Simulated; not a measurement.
**wB97X/STO-3G run of P2H4**

Aim: the electronic atomisation energy of P2H4 at wB97X/STO-3G, from 3 runs. 

The calculation is run with an electronic-structure code.

28 further runs of the same task are left out: 28 set aside as unsound or not needed.

### Step 1. The molecule

The species is P2H4 (6 atoms), meant as a singlet with charge 0. The shape is that of a GFN2-xTB optimisation.

Bond lengths: P1–P2 2.153 Å, P1–H3 1.396 Å, P1–H4 1.395 Å, P2–H5 1.396 Å, P2–H6 1.397 Å. Angles: P1–P2–H5 94.0°, P1–P2–H6 93.9°, P2–P1–H3 93.7°, P2–P1–H4 93.8°, H5–P2–H6 92.1°, H3–P1–H4 92.1°.

### Step 2. The energy at wB97X/STO-3G

File molecule.yaml:

```yaml
crystal:
  periodic: [false, false, false]
  atoms:
    - {symbol: P, position_ang: [-0.283120, -0.174900, -1.025310]}
    - {symbol: P, position_ang: [0.283570, 0.173040, 1.022920]}
    - {symbol: H, position_ang: [-1.638040, 0.064280, -0.786220]}
    - {symbol: H, position_ang: [-0.441740, -1.549570, -0.845880]}
    - {symbol: H, position_ang: [1.639250, -0.062150, 0.789640]}
    - {symbol: H, position_ang: [0.440080, 1.549300, 0.844850]}
basis:
  gaussian:
    orbitals: STO-3G
total_charge: 0
hamiltonian:
  xc: {name: wB97X}
accuracy: high
```

On the command line:

```sh
$ dft run molecule.yaml --threads 1 --pin off --max-ram 2610MiB --events-out events.jsonl --progress --plain --runs-dir runs
```

What it wrote:

```text
Warning: RAYON_NUM_THREADS=1 ignored (pool sized by the plan → 1); use --threads N
Functional definition: wB97X
  name "wB97X"
  parameter omega = 0.3/bohr
  parameter cx = 0.157706
  parameter cx1 = 0.726479
  parameter cx2 = 1.04760
  parameter cx3 = -5.70635
  parameter cx4 = 13.2794
  parameter css1 = -4.33879
  parameter css2 = 18.2308
  parameter css3 = -31.7430
  parameter css4 = 17.2901
  parameter cos1 = 2.37031
  parameter cos2 = -11.3995
  parameter cos3 = 6.58405
  parameter cos4 = -3.78132
  exchange = spin_sum(e_x_unif_sr(omega)*poly(b97_u_x, 1 - cx, cx1, cx2, cx3, cx4)) + cx*exact_x_sr(omega)
      + exact_x_lr(omega)
  correlation = spin_sum(e_c_pw_same_spin*poly(b97_u_same, 1, css1, css2, css3, css4))
      + integral(e_c_pw_opposite_spin*poly(b97_u_opposite, 1, cos1, cos2, cos3, cos4))
393 factors; integrals over basis functions are off by at most 5.7e-9 eV
158 factors; integrals over basis functions are off by at most 9.9e-10 eV
mean field evaluation 1: about -18431.5792 eV, gradient 4.5e0 eV
mean field evaluation 2: about -18431.6614 eV, gradient 8.1e-1 eV
mean field evaluation 4: about -18431.6351 eV, gradient 2.3e-1 eV
mean field evaluation 8: about -18431.6354 eV, gradient 1.7e-4 eV
mean field -18431.63540587 eV, -677.3501077543 hartree, gradient 8.6e-8 eV, S^2 0.000000; 0 other end points of the search recorded, 0 dependent functions left out
reference -18431.63540413 eV, -677.3501076904 hartree; 17, 17 occupied and 5, 5 virtual orbitals, 393 factors
Total energy: -18431.63540413 eV, -677.3501076904 hartree
```

Run time: 5.7 s. Hardware: 1 thread of Arm Neoverse V1, shared host; peak memory 0.27 GiB.

### Step 3. The H atom at the same level

File molecule.yaml:

```yaml
crystal:
  periodic: [false, false, false]
  atoms:
    - {symbol: H, position_ang: [0.000000, 0.000000, 0.000000]}
basis:
  gaussian: {orbitals: STO-3G}
hamiltonian: {xc: {name: wB97X}}
accuracy: high
magnetization: {spin_polarized: true, initial_magnetization: 1}
```

Run the same way, it converges to -0.46692 Eh (log not shown).

### Step 4. The P atom, same level

File in.yaml:

```yaml
crystal:
  periodic: [false, false, false]
  atoms:
    - symbol: P
      position_ang: [0.000000, 0.000000, 0.000000]
basis:
  gaussian: {orbitals: STO-3G}
magnetization: {spin_polarized: true, initial_magnetization: 3}
hamiltonian: {xc: {name: wB97X}}
accuracy: high
```

Run the same way, it converges to -337.35954 Eh (log not shown).

### Step 5. What came out

At wB97X/STO-3G:

| quantity | value |
| --- | --- |
| molecule: total energy | -677.35011 Eh |
| H atom: total energy | -0.46692 Eh |
| H atom: ⟨S²⟩ | 0.750 |
| P atom: total energy | -337.35954 Eh |
| P atom: ⟨S²⟩ | 3.750 |
| electronic atomisation energy | 20.772 eV |

What this shows: Taking the molecule apart into free atoms costs 20.77 eV (2004 kJ/mol), before zero-point energy and without spin-orbit coupling. In a minimal basis such a difference can be off by several eV, whatever the method.
